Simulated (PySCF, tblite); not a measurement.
**C₂H₇BFN+ (doublet): geometry, infrared bands and EPR parameters**

Aim: predict the infrared bands and EPR parameters of C₂H₇BFN+ (doublet) (`[NH2+]BCCF`).

Computed with tblite 0.8.0 and PySCF 2.14.0, with density-fitted response routines of our own, on a single molecule in the gas phase. Atoms are numbered from 0 throughout.

### Step 1. The starting structure

12 atoms, charge 1, multiplicity 2; geometry from: force field or distance geometry start.

Bonds of the start (Å): N0–B1 1.52, B1–C2 1.60, C2–C3 1.54, C3–F4 1.37, N0–H5 1.05, N0–H6 1.04, B1–H7 1.17, C2–H8 1.10, C2–H9 1.10, C3–H10 1.12, C3–H11 1.11.

### Step 2. Relaxing the molecule with GFN2-xTB

What the job is given:

```
{"job": {"kind": "relax", "xc": "GFN2-xTB", "basis": "xTB"}, "charge": 1, "multiplicity": 2}
N      1.998000     0.464300    -0.250200
B      0.830700    -0.495300    -0.393700
C     -0.413500    -0.463400     0.618400
C     -1.493700     0.315100    -0.152400
F     -1.754800    -0.397600    -1.298200
H      1.760300     1.311600     0.319300
H      2.805100    -0.069500     0.138800
H      0.554100    -0.867800    -1.464300
H     -0.156200    -0.007600     1.583300
H     -0.717500    -1.513800     0.755800
H     -2.411500     0.429900     0.473300
H     -0.999900     1.293500    -0.356200
```

Command:

```console
$ OMP_NUM_THREADS=1 python probes_run.py task.json out
```

This one command runs all jobs of the session in turn.

Standard output:

```text
step      E/eV     max force
  0    -441.14581    3.834
  1    -441.54528    2.224
  2    -441.72345    2.763
  3    -441.80563    0.873
  4    -441.86467    0.662
  5    -441.91726    0.804
  6    -441.93821    0.677
  7    -441.98370    0.576
  8    -442.01212    0.718
  9    -442.05122    0.701
 10    -442.09546    0.472
 11    -442.14643    0.621
 12    -442.19338    0.813
 13    -442.22270    0.745
 14    -442.23528    0.906
 15    -442.25404    0.247
 16    -442.26316    0.219
 17    -442.27209    0.225
 18    -442.27557    0.164
 19    -442.27824    0.108
 20    -442.28024    0.122
 21    -442.28222    0.107
 22    -442.28350    0.076
 23    -442.28440    0.075
 24    -442.28539    0.096
 25    -442.28697    0.140
 26    -442.28915    0.171
 27    -442.29124    0.132
 28    -442.29257    0.081
 29    -442.29341    0.092
 30    -442.29437    0.104
 31    -442.29602    0.159
 32    -442.29806    0.145
 33    -442.29908    0.061
 34    -442.29946    0.060
 35    -442.29973    0.050
 36    -442.29992    0.042
 37    -442.30005    0.022
 38    -442.30010    0.019
 39    -442.30015    0.019
 40    -442.30022    0.028
 41    -442.30032    0.031
 42    -442.30043    0.030
 43    -442.30054    0.039
 44    -442.30065    0.040
 45    -442.30080    0.037
 46    -442.30100    0.048
 47    -442.30123    0.046
 48    -442.30144    0.057
 49    -442.30164    0.055
 50    -442.30187    0.044
 51    -442.30211    0.050
 52    -442.30232    0.043
 53    -442.30249    0.054
 54    -442.30268    0.049
 55    -442.30291    0.052
 56    -442.30316    0.051
 57    -442.30336    0.036
 58    -442.30352    0.034
 59    -442.30372    0.055
 60    -442.30399    0.074
 61    -442.30440    0.067
 62    -442.30498    0.061
 63    -442.30562    0.072
 64    -442.30621    0.104
 65    -442.30705    0.106
 66    -442.30755    0.101
 67    -442.30825    0.062
 68    -442.30859    0.051
 69    -442.30915    0.064
 70    -442.30989    0.089
 71    -442.31057    0.075
 72    -442.31106    0.098
 73    -442.31137    0.070
 74    -442.31170    0.061
 75    -442.31229    0.074
 76    -442.31328    0.095
 77    -442.31446    0.075
 78    -442.31521    0.094
 79    -442.31587    0.086
 80    -442.31674    0.128
 81    -442.31802    0.164
 82    -442.32032    0.296
 83    -442.32113    0.197
 84    -442.32461    0.204
 85    -442.32682    0.135
 86    -442.32838    0.121
 87    -442.32957    0.164
 88    -442.33135    0.286
 89    -442.33422    0.302
 90    -442.33787    0.269
 91    -442.34460    0.400
 92    -442.34104    0.525
 93    -442.34725    0.451
 94    -442.35108    0.298
 95    -442.35391    0.105
 96    -442.35511    0.098
 97    -442.35577    0.072
 98    -442.35609    0.046
 99    -442.35639    0.058
100    -442.35691    0.059
101    -442.35744    0.064
102    -442.35772    0.076
103    -442.35799    0.080
104    -442.35838    0.085
105    -442.35884    0.099
106    -442.35931    0.087
107    -442.35983    0.069
108    -442.36015    0.038
109    -442.36027    0.016
110    -442.36030    0.017
111    -442.36033    0.017
112    -442.36035    0.012
113    -442.36038    0.013
114    -442.36041    0.011
115    -442.36043    0.009
```

Along the way: (not every step is listed)

```csv
step,energy from step 0 (eV),largest force (eV/Å)
0,0.0000,3.8338
1,-0.3995,2.2243
2,-0.5776,2.7635
3,-0.6598,0.8731
4,-0.7189,0.6616
5,-0.7715,0.8041
6,-0.7924,0.6773
7,-0.8379,0.5764
8,-0.8663,0.7177
18,-1.1298,0.1644
28,-1.1468,0.0809
38,-1.1543,0.0188
48,-1.1556,0.0571
58,-1.1577,0.0342
68,-1.1628,0.0513
78,-1.1694,0.0937
88,-1.1855,0.2863
98,-1.2103,0.0462
108,-1.2143,0.0383
110,-1.2145,0.0173
111,-1.2145,0.0166
112,-1.2145,0.0124
113,-1.2146,0.0129
114,-1.2146,0.0111
115,-1.2146,0.0088
```

Close pairs (by a distance rule), those that changed most:

```csv
bond,before (Å),after (Å),change (Å)
N0–B1,1.518,1.349,-0.169
C2–C3,1.539,1.492,-0.047
B1–C2,1.604,1.642,+0.038
N0–H5,1.048,1.013,-0.035
N0–H6,1.043,1.014,-0.029
C3–F4,1.374,1.356,-0.018
C3–H11,1.115,1.101,-0.013
C2–H8,1.098,1.089,-0.009
```

The final coordinates are the input of the step that follows.

### Step 3. Infrared spectrum with GFN2-xTB

What the job is given:

```
{"job": {"kind": "ir", "xc": "GFN2-xTB", "basis": "xTB"}, "charge": 1, "multiplicity": 2}
N      2.173047    -0.022598     0.130384
B      0.933669    -0.101259    -0.397035
C     -0.437297     0.003857     0.500652
C     -1.734318     0.162295    -0.219003
F     -1.936942    -0.836226    -1.113848
H      2.408344    -0.062014     1.114793
H      3.008775     0.086954    -0.432431
H      0.696182    -0.270932    -1.533933
H     -0.319294     0.788119     1.246537
H     -0.380688    -0.996166     0.952711
H     -2.585716     0.132458     0.489451
H     -1.824564     1.114828    -0.764306
```

Standard output:

```text
mode    cm-1     km/mol
  1      68.0      1.09
  2     114.0      3.10
  3     256.0     13.57
  4     285.2      6.84
  5     392.5     53.19
  6     464.3      7.51
  7     627.2     17.42
  8     672.7     26.75
  9     745.7    132.24
 10     761.3    170.12
 11     793.8     20.92
 12     836.2     17.57
 13     927.5     99.23
 14     964.5     18.89
 15    1085.9     21.21
 16    1121.0      4.93
 17    1123.4    112.40
 18    1147.2     18.85
 19    1267.5     24.64
 20    1326.9     32.31
 21    1331.7    175.49
 22    1390.8      1.99
 23    1488.9    311.26
 24    2549.8     87.88
 25    2783.5     86.87
 26    2871.5     51.80
 27    2888.9     26.28
 28    3015.6      1.97
 29    3401.2    255.71
 30    3415.1     55.25
```

Which atoms move in the most intense modes:

```csv
cm⁻¹,km/mol,atoms
746,132.2,"H5 37 %, H6 21 %, H7 13 %, N0 11 %"
761,170.1,"C2 18 %, H8 16 %, B1 15 %, H6 12 %"
928,99.2,H7 60 %
1123,112.4,"H10 38 %, C3 23 %, F4 17 %"
1332,175.5,"H11 48 %, H10 38 %"
1489,311.3,"N0 38 %, B1 29 %, H5 15 %, H6 15 %"
2550,87.9,H7 91 %
3401,255.7,"H6 75 %, H5 20 %"
```

### Step 4. EPR parameters: B3LYP/pcH-1

Same as in step 3 but for these lines:

```diff
@@ -1,2 +1,2 @@
-{"job": {"kind": "ir", "xc": "GFN2-xTB", "basis": "xTB"}, "charge": 1, "multiplicity": 2}
+{"job": {"kind": "epr", "basis": "pcH-1"}, "charge": 1, "multiplicity": 2}
 N      2.173047    -0.022598     0.130384
```

Method: UKS B3LYP, pcH-1 on B C F H N, non-relativistic, mean-field spin-orbit, GIAO.

Standard output:

```text
UKS, coarse grid
  cycle   1  E = -259.52521644  |g| = 3.69e-01
  cycle   2  E = -259.39218435  |g| = 7.31e-01
  cycle   3  E = -259.56374225  |g| = 1.46e-01
  cycle   4  E = -259.57151932  |g| = 5.54e-02
  cycle   5  E = -259.57279063  |g| = 2.65e-02
  cycle   6  E = -259.57310403  |g| = 1.04e-02
  cycle   7  E = -259.57315635  |g| = 2.35e-03
  cycle   8  E = -259.57315953  |g| = 1.46e-03
  cycle   9  E = -259.57316070  |g| = 5.00e-04
UKS, final grid
  cycle   1  E = -259.57318454  |g| = 8.13e-04
  cycle   2  E = -259.57318374  |g| = 1.70e-03
  cycle   3  E = -259.57318483  |g| = 1.01e-04
  cycle   4  E = -259.57318483  |g| = 4.26e-05
  cycle   5  E = -259.57318483  |g| = 4.61e-05
  cycle   6  E = -259.57318484  |g| = 9.89e-06
E = -259.57318484 Eh   <S^2> = 0.7539 (exact 0.7500)
g shifts (ppm)      1          2          3
  rmc          -168       -168       -168
  gc              4         23         -2
  oz_so         566       2602       7420
  total         402       2457       7250
hyperfine (MHz)  atom isotope    a_iso     a_fc   dipolar eigenvalues
    0   14N       2.77       2.77     -8.68     -8.34     17.02
    1   11B     -29.16     -29.16    -25.08    -16.36     41.44
    2   13C      27.07      27.07    -33.84    -31.88     65.73
    3   13C     -25.24     -25.24     -8.45     -7.06     15.51
    4   19F      33.23      33.23   -129.49   -121.65    251.14
    5    1H      20.06      20.06     -9.09     -7.20     16.29
    6    1H      31.09      31.09    -10.76     -7.07     17.83
    7    1H     283.98     283.98    -10.77     -6.80     17.57
    8    1H       0.73       0.73    -14.00     -3.75     17.75
    9    1H     172.19     172.19    -15.34     -8.46     23.80
   10    1H     224.97     224.97     -7.94     -5.89     13.83
   11    1H     141.03     141.03     -5.95     -4.74     10.70
```

Wall time 19 s (1 thread of Arm Neoverse V2, shared host); peak memory 0.68 GiB.

Principal g values 2.00272, 2.00478, 2.00957; g(iso) = 2.00569, against 2.00232 for a free electron.

Hyperfine couplings; where a row names several nuclei, a(iso) is their mean (it holds for fast rotation or exchange) and the dipolar term the largest among them:

```csv
nuclei,isotope,a(iso) (MHz),"a(iso) (G, at g = 2.0023)",largest dipolar term (MHz)
H7,1H,284.0,101.3,17.6
"H10, H11",1H,183.0,65.3,13.8
"H8, H9",1H,86.5,30.9,23.8
F4,19F,33.2,11.9,251.1
B1,11B,-29.2,-10.4,41.4
C2,13C,27.1,9.7,65.7
"H5, H6",1H,25.6,9.1,17.8
C3,13C,-25.2,-9.0,15.5
N0,14N,2.8,1.0,17.0
```

Mulliken spin populations:

```csv
atom,value (e)
N0,0.17
B1,0.15
C2,0.28
C3,0.01
F4,0.06
H5,0.00
H6,0.01
H7,0.11
H8,0.00
H9,0.07
H10,0.08
H11,0.06
```

In first order the couplings over 0.8 MHz of 1H, 19F, 11B, 14N give 1296 distinct lines over 356.9 G, if the averaged nuclei exchange fast; the same motion can average rows kept apart here too.

The fields below are evaluated on a grid from the run's orbitals.

ELF in a plane through or near 8 of the atoms.

Ten even steps from '0' (0.00) to '9' (1.00):
```
0000000000000000000000000000
0000000000000000000000000000
0000000000000000000000000000
0000000000277520000000000000
0000000000899980000000000000
0000000000899990023320000000
0000056200699980024431000000
0000699832479950024320000000
0000799966451641244410000000
0000389825831876824342000000
0000025754737833942999610000
0000016997314512768999920000
0000039998103787426999910000
0000038997003788401699500000
0000004761002676200022000000
0000000000000232000000000000
0000000000000000000000000000
0000000000000000000000000000
0000000000000000000000000000
0000000000000000000000000000
```
The map spans 11.1 Å across and 8.4 Å up, centred on the molecule. Atoms in the plane (x, y in Å): N0 (-2.2, 0.0), B1 (-0.9, 0.5), C2 (0.4, -0.5), C3 (1.7, 0.1), H5 (-2.5, -1.0), H6 (-3.0, 0.6), H7 (-0.6, 1.6), H10 (2.6, -0.7).

On the surface of density 0.002 e/bohr³ the electrostatic potential runs from 2.66 V near F4 to 6.69 V near H5.

The spin density lies nearest to C2 21 %; B1 15 %; N0 13 %; H7 13 %.

### Step 5. Outcome

```
                                 quantity                  value
strongest single infrared mode (GFN2-xTB)  1489 cm⁻¹, 311 km/mol
             zero-point energy (GFN2-xTB)          57.4 kcal/mol
                           g(iso) (B3LYP)                2.00569
                                     ⟨S²⟩     0.754 (exact 0.75)
       largest a(iso) (averaged by class)    1H on H7, 284.0 MHz
```

In words: Relaxing lowered the energy by 1.215 eV in 115 steps; the close pair that moved most is N0–B1, from 1.518 to 1.349 Å. All 30 modes are real, so the xTB geometry is a minimum. The strongest single mode, at 1489 cm⁻¹, is carried by N0, B1, H5, H6. GFN2-xTB is a fitted tight-binding method: band positions and strengths are rough. Its intensities can rank the bands wrongly. The largest share of the spin, 0.28 e, sits on C2. The isotropic g lies 3.4 ppt above the free-electron value. The conformer search found further structures of the same energy, which may be mirror or relabelled copies of this one.
